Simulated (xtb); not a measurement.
# C2H7CdN (SMILES C[CH2][Cd][NH2]): GFN2-xTB

What is the electronic atomisation energy of C2H7CdN at GFN2-xTB? 

The results are computed with xtb 6.7.1.

10 further runs of the same task are left out: 10 set aside as unsound or not needed.

## 1. The system as given

C2H7CdN: 11 atoms, total charge 0, spin state singlet. SMILES: `C[CH2][Cd][NH2]`. The shape comes from GFN2-xTB, which is rough for such elements, and wasn't checked as a minimum.

Bond lengths: C1–C2 1.526 Å, C2–Cd3 2.200 Å, Cd3–N4 2.099 Å, C1–H5 1.095 Å, C1–H6 1.094 Å, C1–H7 1.095 Å, C2–H8 1.091 Å, C2–H9 1.095 Å, N4–H10 1.020 Å, N4–H11 1.023 Å. Some angles: C1–C2–Cd3 105.3°, C2–Cd3–N4 129.0°, C1–C2–H8 110.1°, C1–C2–H9 109.9°, Cd3–C2–H8 114.6°, Cd3–C2–H9 108.3°, C2–C1–H5 111.0°, C2–C1–H6 111.0°, C2–C1–H7 110.8°, Cd3–N4–H10 115.2°.

## 2. Energy and forces at GFN2-xTB

Contents of mol.xyz:

```xyz
11
start
C     -0.74187     1.18549     0.60584
C     -0.81243    -0.24924     1.12226
Cd     0.17709    -1.46909    -0.41880
N      1.81352    -0.98352    -1.63997
H     -1.35991     1.31211    -0.28891
H     -1.10536     1.89133     1.35826
H      0.28980     1.46120     0.36224
H     -1.84862    -0.52501     1.32286
H     -0.24058    -0.33839     2.05164
H      2.34253    -1.78100    -1.99359
H      1.48581    -0.50386    -2.48183
```

On the command line:

```console
xtb mol.xyz --gfn 2 --grad | tee out.txt
```

Log:

```text
* xtb version 6.7.1
[...]
          :  # basis functions                  23          :
[...]
          :  # electrons                        22          :
[...]
          :  Hamiltonian                  GFN2-xTB          :
[...]
          :  net charge                          0          :
          :  unpaired electrons                  0          :
[...]
   *** convergence criteria satisfied after 12 iterations ***
[...]
         ::                     SUMMARY                     ::
         :::::::::::::::::::::::::::::::::::::::::::::::::::::
         :: total energy             -11.272581580230 Eh    ::
         :: gradient norm              0.000618612628 Eh/a0 ::
         :: HOMO-LUMO gap              2.922893339291 eV    ::
         ::.................................................::
         :: SCC energy               -11.407115580622 Eh    ::
         :: -> isotropic ES            0.058146753186 Eh    ::
         :: -> anisotropic ES          0.004517943428 Eh    ::
         :: -> anisotropic XC          0.008895164799 Eh    ::
         :: -> dispersion             -0.005015481403 Eh    ::
         :: repulsion energy           0.134534000392 Eh    ::
         :: add. restraining           0.000000000000 Eh    ::
         :: total charge              -0.000000000000 e     ::
         :::::::::::::::::::::::::::::::::::::::::::::::::::::
[...]
        11        2.0000           -0.3256954              -8.8626 (HOMO)
        12                         -0.2182810              -5.9397 (LUMO)
[...]
     #   Z          covCN         q      C6AA      α(0)
     1   6          3.815    -0.098    22.355     6.729
     2   6          3.650    -0.163    24.029     7.042
     3  48          1.675     0.314   194.751    26.787
     4   7          2.496    -0.507    33.585     8.606
     5   1          0.924     0.040     2.450     2.448
     6   1          0.924     0.037     2.489     2.467
     7   1          0.924     0.056     2.244     2.342
     8   1          0.924     0.037     2.493     2.469
     9   1          0.924     0.037     2.484     2.465
    10   1          0.860     0.123     1.598     1.980
    11   1          0.861     0.123     1.603     1.983
[...]
     #   Z sym  total        # sym  WBO       # sym  WBO       # sym  WBO
 ---------------------------------------------------------------------------
     1   6      3.997 --     2      1.022     6      0.977     5      0.963
                             7      0.954
     2   6      3.951 --     1      1.022     8      0.958     9      0.944
                             3      0.705     4      0.318
     3  48      1.749 --     4      0.753     2      0.705
     4   7      2.986 --    10      0.956    11      0.941     3      0.753
                             2      0.318
     5   1      0.998 --     1      0.963
     6   1      0.999 --     1      0.977
     7   1      0.997 --     1      0.954
     8   1      0.999 --     2      0.958
     9   1      0.999 --     2      0.944
    10   1      0.985 --     4      0.956
[...]
molecular dipole:
                 x           y           z       tot (Debye)
 q only:       -0.648      -0.279       0.173
   full:       -0.814      -0.741      -0.151       2.825
molecular quadrupole (traceless):
[...]
          | TOTAL ENERGY              -11.272581580230 Eh   |
          | GRADIENT NORM               0.000618612628 Eh/α |
          | HOMO-LUMO GAP               2.922893339291 eV   |
           -------------------------------------------------
[...]
```

Standard error:

```text
normal termination of xtb
```

Wall time 0.021 s (1 thread of Arm Neoverse V2, shared host).

## 3. The C atom: the energy at GFN2-xTB

Contents of input.xyz:

```xyz
1

C      0.00000000     0.00000000     0.00000000
```

Run the same way, it converges to -1.79330 Eh (log not shown).

## 4. The Cd atom: the energy at GFN2-xTB

Contents of geom.xyz:

```xyz
1

Cd     0.00000000     0.00000000     0.00000000
```

Run the same way, it converges to -0.53304 Eh (log not shown).

## 5. The H atom: the energy at GFN2-xTB

Contents of .CHRG:

```
0
```

Contents of .UHF:

```
1
```

Contents of struc.tmol:

```
$coord
      0.000000000000      0.000000000000      0.000000000000  h
$end
```

Run the same way, it converges to -0.39348 Eh (log not shown).

## 6. The N atom: a single-point energy at GFN2-xTB

Contents of geom.xyz:

```xyz
1
N
N      0.00000     0.00000     0.00000
```

Run the same way, it converges to -2.60582 Eh (log not shown).

## 7. Summary of results

Level: GFN2-xTB.

| quantity | value |
| --- | --- |
| molecule: total energy | -11.27258 Eh |
| molecule: dipole moment | 2.83 D |
| molecule: HOMO energy | -8.86 eV |
| molecule: LUMO energy | -5.94 eV |
| molecule: HOMO–LUMO gap | 2.92 eV |
| molecule: dispersion energy | -13.17 kJ/mol |
| molecule: largest force on an atom | 0.019 eV/Å |
| molecule: mean polarisability (D4 model) | 65.3 bohr³ |
| C atom: total energy | -1.79330 Eh |
| C atom: dipole moment | 0.00 D |
| C atom: HOMO energy (partly filled) | -12.88 eV |
| C atom: LUMO energy | -12.88 eV |
| C atom: mean polarisability (D4 model) | 12.3 bohr³ |
| Cd atom: total energy | -0.53304 Eh |
| Cd atom: dipole moment | 0.00 D |
| Cd atom: HOMO energy | -7.25 eV |
| Cd atom: LUMO energy | -0.74 eV |
| Cd atom: HOMO–LUMO gap | 6.51 eV |
| Cd atom: mean polarisability (D4 model) | 51.2 bohr³ |
| H atom: total energy | -0.39348 Eh |
| H atom: dipole moment | 0.00 D |
| H atom: HOMO energy (partly filled) | -10.71 eV |
| H atom: mean polarisability (D4 model) | 5.0 bohr³ |
| N atom: total energy | -2.60582 Eh |
| N atom: dipole moment | 0.00 D |
| N atom: HOMO energy (partly filled) | -12.67 eV |
| electronic atomisation energy | 48.783 eV |

The method runs without spin polarisation, so open shells lack the exchange term that lowers high spin: such energies come out too high. Taking the molecule apart into free atoms costs 48.78 eV (1125 kcal/mol), before zero-point energy and without spin-orbit coupling. Tight-binding and semi-empirical models aren't fitted to free atoms, so this value can be far from the true one. Mulliken charges (molecule) run from -0.51 on N4 to +0.31 on Cd3.
